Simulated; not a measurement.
**Ga3Cu: properties of a relaxed candidate**

The task, for Ga3Cu: get its elastic tensor and repeat the electronic structure at other levels of theory.

Method: DFT PBE, scalar-relativistic, plane waves, PAW, unless a step names another level.

**1. The starting structure**

Symmetry: P-3m1, No. 164, trigonal system. Conventional cell: a = 4.065 Å, b = 4.065 Å, c = 4.918 Å, α = 90.00°, β = 90.00°, γ = 120.00°. Ga (site symmetry 3m) has 3 Cu at 2.55 Å and 3 Ga at 2.76 Å as nearest neighbours. Ga (site symmetry -3m) is surrounded by 2 Cu at 2.46 Å and 6 Ga at 2.76 Å. Around Cu (site symmetry -3m) lie 8 Ga at 2.46 to 2.55 Å.

Coordinates:

```
Ga Cu
1.0
     4.06490    0.00000    0.00000
    -2.03245    3.52031    0.00000
     0.00000    0.00000    4.91787
Ga Cu
3 1
Cartesian
  0.0000 2.3469 1.0001
  2.0325 1.1734 3.9178
  0.0000 0.0000 2.4589
  0.0000 0.0000 0.0000
```

The cell was relaxed beforehand at this level, from a generated guess; it is a trial structure. At a tolerance of 0.05 Å it has space group P-3m1 (No. 164); it has 17.59 Å³/atom, an uncorrected energy of -0.03 eV/atom over the elements and, on its mesh, gap none (metal).

**2. Strained cells: the elastic tensor**

input.yaml reads:

```yaml
crystal:
  lattice:
    - [4.06986787, 0.0, 0.0]
    - [-2.034933935, 3.5246089654, 0.0]
    - [0.0, 0.0, 4.9175401701]
  atoms:
    - { symbol: Ga, position: [0.3333333333, 0.6666666667, 0.2022826109] }
    - { symbol: Ga, position: [0.6666666667, 0.3333333333, 0.7977173891] }
    - { symbol: Ga, position: [0.0, 0.0, 0.5] }
    - { symbol: Cu, position: [0.0, 0.0, 0.0] }
basis:
  ecutwfc: 420
kpoints:
  mp_grid: { grid: [12, 12, 10] }
hamiltonian:
  xc: pbe
scf:
  occupations: { method: fermi_dirac, width: 0.15 }
output:
  forces: true
  stress: true
  eigenvalues: true
elastic:
  mode: relaxed_ion
  amplitude: 0.005
  stencil: two_point
```

The run is started by

```console
dft run input.yaml --threads 1 --pin off --max-ram 2560MiB --backend cpu --events-out ev --progress --plain --runs-dir out
```

Standard output:

```text
Warning: RAYON_NUM_THREADS=1 ignored (pool sized by the plan → 1); use --threads N
band count auto-derived: 37 (N_el = 58.0; filled up to band 29; 35 by the electrons, moments and atoms)
Engine: dft, x86_64-unknown-linux-gnu
Pseudopotentials: kind: paw
Pseudopotential: Ga, paw, valence charge 13, recommended cutoff 420 eV (normal), Ga.paw
Pseudopotential: Cu, paw, valence charge 19, recommended cutoff 420 eV (normal), Cu.paw
Functional definition: PBE
  parameter kappa = 0.804
  parameter beta = 0.06672455060314922
  exchange = pbe_x(kappa = kappa, mu = beta*pi^2/3)
  correlation = pbe_c(beta = beta)
Crystal: 4 atoms, lattice volume = 70.541 Å³
Basis set: ecut = 420 eV, 1385 PW (Γ), exchange–correlation on 60×60×72 points (8 copies of the dense FFT grid, shifted against one another)
Bands: 37, of which v1, the nominal top of the filled ones, is band 29 counted from 1 (28 counted from 0)
Symmetry: 12 space group operations
Space group: P-3m1 (ITA 164), of the structure as read, at distance tolerance 4.1e-5 Å
k-points: 162 of 1440
Non-local potential: Ga, projectors of the file, l = 0: 2, l = 1: 2, l = 2: 3, l = 3: 1
Non-local potential: Cu, projectors of the file, l = 0: 3, l = 1: 2, l = 2: 3, l = 3: 1
PAW form: soft (Blöchl's): semilocal exchange-correlation on the pseudo side does not see the compensation charge
PAW one-centre angular grid: Ga, 590 points (default); XC on 64 Gauss nodes
PAW one-centre angular grid: Cu, 590 points (default); XC on 64 Gauss nodes
Initial density: superposition of atomic densities (neutral atoms: chi_scale 0, normalization atom), corrected by the library's trained network
Initial wavefunctions: pseudopotential atomic-orbital guess
Functional: x = pbe(κ = 0.804, μ = 0.2195149727645171), c = pbe(β = 0.06672455060314922)
SCF iter   1: F=—  HF=-17974.391498 eV  |F-HF|=—  |Δ(HF+E_count)|=         —  Δρ=1.74e-3  dr2=1.61e-3  ethr=1.77e-3  ⟨swp⟩=5.4  Hψ=21137  notcnv=0  defer=23
preconditioner: auto → LDOS  [metal: Δε(μ)=0.005 eV  Ē_g=15.584 eV  σ=0.150 eV  W_gap=0.01  n_scr=22 (ndim 8)  ℏωp=31.3 eV  f_vac=0.018  D(μ)=1.39/eV (n_scr^D=8)  β→1.0]
SCF iter   2: F=—  HF=-17974.392296 eV  |F-HF|=—  |Δ(HF+E_count)|=   7.99e-4  Δρ=2.83e-3  dr2=3.16e-3  ethr=2.78e-6  ⟨swp⟩=2.0  Hψ=12020  notcnv=0  defer=18
SCF iter   3: F=—  HF=-17974.391934 eV  |F-HF|=—  |Δ(HF+E_count)|=   3.62e-4  Δρ=1.68e-3  dr2=1.22e-3  ethr=2.78e-6  ⟨swp⟩=2.0  Hψ=10575  notcnv=0  defer=18
SCF iter   4: F=—  HF=-17974.391701 eV  |F-HF|=—  |Δ(HF+E_count)|=   2.33e-4  Δρ=5.01e-4  dr2=1.05e-4  ethr=2.11e-6  ⟨swp⟩=2.0  Hψ=6678  notcnv=0  defer=18
SCF iter   5: F=—  HF=-17974.391680 eV  |F-HF|=—  |Δ(HF+E_count)|=   2.15e-5  Δρ=9.37e-5  dr2=3.61e-6  ethr=1.81e-7  ⟨swp⟩=2.0  Hψ=9743  notcnv=0  defer=18
SCF iter   6: F=—  HF=-17974.391687 eV  |F-HF|=—  |Δ(HF+E_count)|=   7.66e-6  Δρ=1.33e-5  dr2=1.82e-7  ethr=6.23e-9  ⟨swp⟩=2.0  Hψ=9916  notcnv=0  defer=18
SCF iter   7: F=—  HF=-17974.391687 eV  |F-HF|=—  |Δ(HF+E_count)|=   5.13e-9  Δρ=7.23e-6  dr2=3.06e-8  ethr=3.14e-10  ⟨swp⟩=2.0  Hψ=6491  notcnv=0  defer=18
SCF iter   8: F=—  HF=-17974.391687 eV  |F-HF|=—  |Δ(HF+E_count)|=   2.10e-9  Δρ=2.14e-6  dr2=1.98e-9  ethr=5.28e-11  ⟨swp⟩=2.0  Hψ=7357  notcnv=0  defer=18
SCF iter   9: F=—  HF=-17974.391687 eV  |F-HF|=—  |Δ(HF+E_count)|=  4.22e-10  Δρ=7.57e-7  dr2=2.45e-10  ethr=3.42e-12  ⟨swp⟩=2.0  Hψ=6464  notcnv=0  defer=18
SCF iter  10: F=—  HF=-17974.391687 eV  |F-HF|=—  |Δ(HF+E_count)|=  3.64e-12  Δρ=1.13e-7  dr2=6.14e-12  ethr=4.22e-13 (applied; sched 1.00e-12)  ⟨swp⟩=3.0  Hψ=10908  notcnv=0  defer=46
SCF iter  11: F=—  HF=-17974.391687 eV  |F-HF|=—  |Δ(HF+E_count)|=    0.00e0  Δρ=2.38e-8  dr2=1.76e-13  ethr=1.06e-14 (applied; sched 1.00e-12)  ⟨swp⟩=2.0  Hψ=9909  notcnv=0  defer=116
SCF iter  12: F=-17974.391687 eV  HF=-17974.391687 eV  |F-HF|=7.28e-12  |Δ(HF+E_count)|=  7.28e-12  Δρ=4.48e-9  dr2=9.40e-15  ethr=1.00e-12  ⟨swp⟩=6.2  Hψ=22305  notcnv=0
SCF 1 converged in 12 iterations: F = -17974.391687 eV  dr2 = 9.40e-15
relax step   1: F+E_penalty+E_count = -17974.39168736 eV  Δ(F+E_penalty+E_count) = +0.000e0 eV  max|allowed force component| = 2.441e-4 eV/Å  Δτ_max = 0.0000 Å  (12 SCF iters, accepted)
[... from here on, the SCF cycles and remarks between the steps are left out ...]
relax step   2: F+E_penalty+E_count = -17974.39168738 eV  Δ(F+E_penalty+E_count) = -1.633e-8 eV  max|allowed force component| = 1.308e-4 eV/Å  Δτ_max = 0.0000 Å  (10 SCF iters, accepted)
relax step   3: F+E_penalty+E_count = -17974.39168738 eV  Δ(F+E_penalty+E_count) = -6.577e-9 eV  max|allowed force component| = 2.353e-8 eV/Å  Δτ_max = 0.0001 Å  (7 SCF iters, accepted)
relax step   1: F+E_penalty+E_count = -17974.39107052 eV  Δ(F+E_penalty+E_count) = +0.000e0 eV  max|allowed force component| = 2.471e-2 eV/Å  Δτ_max = 0.0000 Å  (14 SCF iters, accepted)
relax step   2: F+E_penalty+E_count = -17974.39123550 eV  Δ(F+E_penalty+E_count) = -1.650e-4 eV  max|allowed force component| = 3.590e-3 eV/Å  Δτ_max = 0.0074 Å  (11 SCF iters, accepted)
relax step   3: F+E_penalty+E_count = -17974.39123854 eV  Δ(F+E_penalty+E_count) = -3.045e-6 eV  max|allowed force component| = 4.600e-5 eV/Å  Δτ_max = 0.0009 Å  (8 SCF iters, accepted)
relax step   1: F+E_penalty+E_count = -17974.39106548 eV  Δ(F+E_penalty+E_count) = +0.000e0 eV  max|allowed force component| = 2.365e-2 eV/Å  Δτ_max = 0.0000 Å  (14 SCF iters, accepted)
relax step   2: F+E_penalty+E_count = -17974.39122329 eV  Δ(F+E_penalty+E_count) = -1.578e-4 eV  max|allowed force component| = 7.526e-4 eV/Å  Δτ_max = 0.0063 Å  (11 SCF iters, accepted)
relax step   3: F+E_penalty+E_count = -17974.39122345 eV  Δ(F+E_penalty+E_count) = -1.651e-7 eV  max|allowed force component| = 1.801e-5 eV/Å  Δτ_max = 0.0002 Å  (8 SCF iters, accepted)
relax step   1: F+E_penalty+E_count = -17974.39093880 eV  Δ(F+E_penalty+E_count) = +0.000e0 eV  max|allowed force component| = 3.313e-3 eV/Å  Δτ_max = 0.0000 Å  (14 SCF iters, accepted)
relax step   2: F+E_penalty+E_count = -17974.39094291 eV  Δ(F+E_penalty+E_count) = -4.105e-6 eV  max|allowed force component| = 9.004e-5 eV/Å  Δτ_max = 0.0013 Å  (9 SCF iters, accepted)
relax step   3: F+E_penalty+E_count = -17974.39094291 eV  Δ(F+E_penalty+E_count) = -3.041e-9 eV  max|allowed force component| = 9.419e-8 eV/Å  Δτ_max = 0.0000 Å  (7 SCF iters, accepted)
relax step   1: F+E_penalty+E_count = -17974.39095906 eV  Δ(F+E_penalty+E_count) = +0.000e0 eV  max|allowed force component| = 3.508e-3 eV/Å  Δτ_max = 0.0000 Å  (14 SCF iters, accepted)
relax step   2: F+E_penalty+E_count = -17974.39096391 eV  Δ(F+E_penalty+E_count) = -4.847e-6 eV  max|allowed force component| = 1.792e-4 eV/Å  Δτ_max = 0.0013 Å  (9 SCF iters, accepted)
relax step   3: F+E_penalty+E_count = -17974.39096392 eV  Δ(F+E_penalty+E_count) = -1.268e-8 eV  max|allowed force component| = 1.102e-7 eV/Å  Δτ_max = 0.0001 Å  (7 SCF iters, accepted)
relax step   1: F+E_penalty+E_count = -17974.39150220 eV  Δ(F+E_penalty+E_count) = +0.000e0 eV  max|allowed force component| = 8.968e-3 eV/Å  Δτ_max = 0.0000 Å  (11 SCF iters, accepted)
relax step   2: F+E_penalty+E_count = -17974.39152150 eV  Δ(F+E_penalty+E_count) = -1.930e-5 eV  max|allowed force component| = 9.303e-4 eV/Å  Δτ_max = 0.0024 Å  (8 SCF iters, accepted)
relax step   3: F+E_penalty+E_count = -17974.39152172 eV  Δ(F+E_penalty+E_count) = -2.213e-7 eV  max|allowed force component| = 3.168e-6 eV/Å  Δτ_max = 0.0002 Å  (8 SCF iters, accepted)
relax step   1: F+E_penalty+E_count = -17974.39150041 eV  Δ(F+E_penalty+E_count) = +0.000e0 eV  max|allowed force component| = 8.577e-3 eV/Å  Δτ_max = 0.0000 Å  (11 SCF iters, accepted)
relax step   2: F+E_penalty+E_count = -17974.39151817 eV  Δ(F+E_penalty+E_count) = -1.776e-5 eV  max|allowed force component| = 3.028e-4 eV/Å  Δτ_max = 0.0021 Å  (9 SCF iters, accepted)
relax step   3: F+E_penalty+E_count = -17974.39151821 eV  Δ(F+E_penalty+E_count) = -3.647e-8 eV  max|allowed force component| = 6.278e-7 eV/Å  Δτ_max = 0.0001 Å  (8 SCF iters, accepted)
iter 1 solved again at ethr=1.00e-12 eV; its pass at ethr=3.10e-3 eV (dr2=5.34e-12 eV) is discarded
SCF iter   1: F=—  HF=-17974.391517 eV  |F-HF|=—  |Δ(HF+E_count)|=         —  Δρ=1.52e-7  dr2=5.74e-12  ethr=1.00e-12  ⟨swp⟩=2.0  Hψ=63446  notcnv=0
SCF iter   2: F=—  HF=-17974.391518 eV  |F-HF|=—  |Δ(HF+E_count)|=   8.73e-7  Δρ=2.18e-7  dr2=1.54e-11  ethr=9.90e-15 (applied; sched 1.00e-12)  ⟨swp⟩=3.0  Hψ=38113  notcnv=0
SCF iter   3: F=—  HF=-17974.391518 eV  |F-HF|=—  |Δ(HF+E_count)|=  3.64e-12  Δρ=8.55e-8  dr2=1.93e-12  ethr=2.65e-14 (applied; sched 1.00e-12)  ⟨swp⟩=2.1  Hψ=18467  notcnv=0
SCF iter   4: F=—  HF=-17974.391518 eV  |F-HF|=—  |Δ(HF+E_count)|=    0.00e0  Δρ=6.93e-8  dr2=1.24e-12  ethr=3.32e-15 (applied; sched 1.00e-12)  ⟨swp⟩=2.0  Hψ=24947  notcnv=0
SCF iter   5: F=—  HF=-17974.391518 eV  |F-HF|=—  |Δ(HF+E_count)|=    0.00e0  Δρ=4.71e-8  dr2=5.67e-13  ethr=2.14e-15 (applied; sched 1.00e-12)  ⟨swp⟩=1.0  Hψ=14726  notcnv=0
SCF iter   6: F=—  HF=-17974.391518 eV  |F-HF|=—  |Δ(HF+E_count)|=  7.28e-12  Δρ=3.84e-8  dr2=3.78e-13  ethr=9.77e-16 (applied; sched 1.00e-12)  ⟨swp⟩=1.0  Hψ=14726  notcnv=0
SCF iter   7: F=—  HF=-17974.391518 eV  |F-HF|=—  |Δ(HF+E_count)|=  3.64e-12  Δρ=3.33e-8  dr2=2.84e-13  ethr=6.51e-16 (applied; sched 1.00e-12)  ⟨swp⟩=1.0  Hψ=14726  notcnv=0
SCF iter   8: F=-17974.391518 eV  HF=-17974.391518 eV  |F-HF|=3.64e-12  |Δ(HF+E_count)|=    0.00e0  Δρ=9.60e-9  dr2=2.44e-14  ethr=1.00e-12  ⟨swp⟩=2.9  Hψ=47416  notcnv=0
SCF 28 converged in 8 iterations: F = -17974.391518 eV  dr2 = 2.44e-14
SCF converged after 8 iterations
Free energy (F): -17974.391687 eV
Harris-Foulkes:  -17974.391687 eV  (|F-HF|=0.00e0)
Internal energy: -17974.288539 eV  (E = F + TS)
E sigma→0 (E₀):  -17974.340113 eV
Entropy (-TS):   -0.103149 eV (-25.787 meV/atom)
Fermi energy:    10.380351 eV
--- Per-component energies (eV) ---
  E_band       = -576.768576
  E_kinetic    = 644.795777
  E_local      = -10830.726447  (includes V_loc(G=0)·N_el)
  E_nonlocal   = 1656.537581
  E_hartree    = 4957.347735
  E_xc         = -297.258172
  E_vxc        = -289.811739  (∫ρ·V_xc dr)
  E_paw        = -7621.632656  (= ΣΔE_a)
  E_vpaw       = -1672.259111  (= ΣTr[D̂ρ^β])
  E_aug_tail   = -0.000091  (compensation charges beyond the density's cutoff)
  E_ewald      = -6483.352267
  E_smearing   = -0.103149  (= −TS)
  E_closure    = 0.000000  (closes the sum)
  Σ components = -17974.391687   (vs F -17974.391687, Δ=0.00e0)
--- Forces (eV/Å), atoms counted from 1 ---
  atom   1  Ga     0.00000000    -0.00000000     0.00000001
  atom   2  Ga     0.00000000     0.00000000    -0.00000001
  atom   3  Ga     0.00000000    -0.00000000     0.00000000
  atom   4  Cu     0.00000000     0.00000000     0.00000000
  max |Σ_I F_I| component: 1.26e-29 eV/Å
--- Stress (GPa, compression-positive) ---
       -0.003581      -0.000000      -0.000000
       -0.000000      -0.003581      -0.000000
       -0.000000      -0.000000      -0.002670
  P = ⅓ Tr σ = -0.0033 GPa (-0.033 kbar)
--- Band table (eV; the first three rows and the last of 162) ---
  k-point 0: bands = ["-103.0780", "-60.4832", "-60.4228", "-60.4228", "-4.6918", "-4.6918", "-4.5813", "-4.5468", "-4.5468", "-4.4526", "-4.4393", "-4.4393", "-4.3428", "-4.3428", "-4.3260", "-4.3260", "-4.3193", "-4.2687", "-4.2687", "-0.3306", "4.9265", "5.4946", "6.4058", "6.4058", "6.8361", "6.8361", "8.1104", "11.3138", "11.3138", "13.1130", "13.1364", "13.1364", "13.6968", "17.2124", "17.2124", "17.3102", "18.9337"]
[... 3 lines left out ...]
--- Elastic constants: 3 strain directions × 2 members + reference (group order 12) ---
  dense FFT box of the reference and of every strained cell: 30×30×36
  strains applied: 11, 33, 23; error gains: componentwise 1.00 (the most a stress slope's error grows in a printed constant), spectral 1.41 (1 for all six strains in a standard setting)
  reference relaxed by the batch: 3 steps; max|allowed force component| 2.44e-4 eV/Å at the deck's positions, 2.35e-8 at the last accepted step, 1.13e-8 by the solve of record
  largest displacement 9.4e-5 Å; the constants are those of the deck's cell at these positions:
  atoms:
    - { symbol: Ga, position: [0.33333333333333337, 0.6666666666666669, 0.20226351719548996] }
    - { symbol: Ga, position: [0.6666666666666667, 0.33333333333333337, 0.79773648280451] }
    - { symbol: Ga, position: [3.7581786891511454e-35, 1.2006380578562486e-35, 0.5000000000000001] }
    - { symbol: Cu, position: [1.3122432665174446e-35, -1.3251486712635626e-35, 0.0] }
  C = ∂σ_k/∂η_j (tension-positive GPa; Voigt order 11 22 33 23 13 12):
        82.422     59.026     33.905      4.488      0.000     -0.000
        59.026     82.422     33.905     -4.488     -0.000      0.000
        33.897     33.897    133.748     -0.000     -0.000      0.000
         4.486     -4.486     -0.000     30.431     -0.000      0.000
         0.000      0.000      0.000     -0.000     30.431      4.486
        -0.000     -0.000     -0.000     -0.000      4.488     11.698
  reference stress σ⁰ (GPa):      0.004      0.004      0.003      0.000      0.000      0.000
  C* (energy form; C + prestress term) asymmetry max|C*_kj − C*_jk| = 9.081e-3 GPa — a small one proves nothing (zero by symmetry where the batch's group is 432, −43m or m−3m); a large one is finite-difference/SCF noise where every solve meets its electron count
  moduli (Voigt/Reuss/Hill, GPa): K = 61.36/60.80/61.08   G = 25.96/18.31/22.14   E = 59.25   ν = 0.338
  mechanically stable: yes (min eigenvalue of sym C = 10.68 GPa)
  strain η (Voigt 11):  stress-route row diagonal C_11 = 82.42 GPa, energy-path curvature d²(F+E_count+ΔE)/dδ²/Ω₀ = 82.43 GPa
         δ    σ_11 (GPa)             F (eV)   n_scf  n_hpsi   n_pw
    -5.000e-3      -0.4130      -17974.3912385       8  237319   1390   relax 3 steps, max|allowed force component| 4.60e-5 eV/Å
     5.000e-3       0.4112      -17974.3912235       8  235883   1404   relax 3 steps, max|allowed force component| 1.80e-5 eV/Å
  strain η (Voigt 33):  stress-route row diagonal C_33 = 133.75 GPa, energy-path curvature d²(F+E_count+ΔE)/dδ²/Ω₀ = 133.67 GPa
         δ    σ_33 (GPa)             F (eV)   n_scf  n_hpsi   n_pw
    -5.000e-3      -0.6883      -17974.3909429       8  101131   1388   relax 3 steps, max|allowed force component| 9.42e-8 eV/Å
     5.000e-3       0.6492      -17974.3909639       8   96358   1408   relax 3 steps, max|allowed force component| 1.10e-7 eV/Å
  strain η (Voigt 23):  stress-route row diagonal C_44 = 30.43 GPa, energy-path curvature d²(F+E_count+ΔE)/dδ²/Ω₀ = 30.42 GPa
         δ    σ_23 (GPa)             F (eV)   n_scf  n_hpsi   n_pw
    -5.000e-3      -0.1503      -17974.3915217       8  239111   1394   relax 3 steps, max|allowed force component| 3.17e-6 eV/Å
     5.000e-3       0.1540      -17974.3915182       8  243729   1394   relax 3 steps, max|allowed force component| 6.28e-7 eV/Å
```

Run time: 9.6 min. Hardware: 1 thread of Intel Xeon 6975P-C (Granite Rapids), shared host; peak memory 1.1 GiB.

Derived from the tensor and the density, 6.420 g/cm³, with v_l = √((B+4G/3)/ρ), v_t = √(G/ρ), v_m = [(2/v_t³+1/v_l³)/3]^(−1/3) and Θ = (ħ/k_B)·v_m·(6π²n/V)^(1/3):

| quantity | value |
| --- | --- |
| bulk modulus B | 61.1 GPa |
| shear modulus G | 22.1 GPa |
| B/G | 2.76 |
| universal anisotropy index | 2.10 |
| sound speeds v_l, v_t | 3757, 1857 m/s |
| Debye temperature Θ | 238 K |

Young's modulus by Cartesian direction:

| direction | E (GPa) |
| --- | --- |
| (1, 0, 0) | 37 |
| (0, 1, 0) | 37 |
| (0, 0, 1) | 118 |
| (1, 1, 0) | 37 |
| (1, 0, 1) | 61 |
| (0, 1, 1) | 50 |
| (1, 1, 1) | 60 |

[end of part 1 of 3]
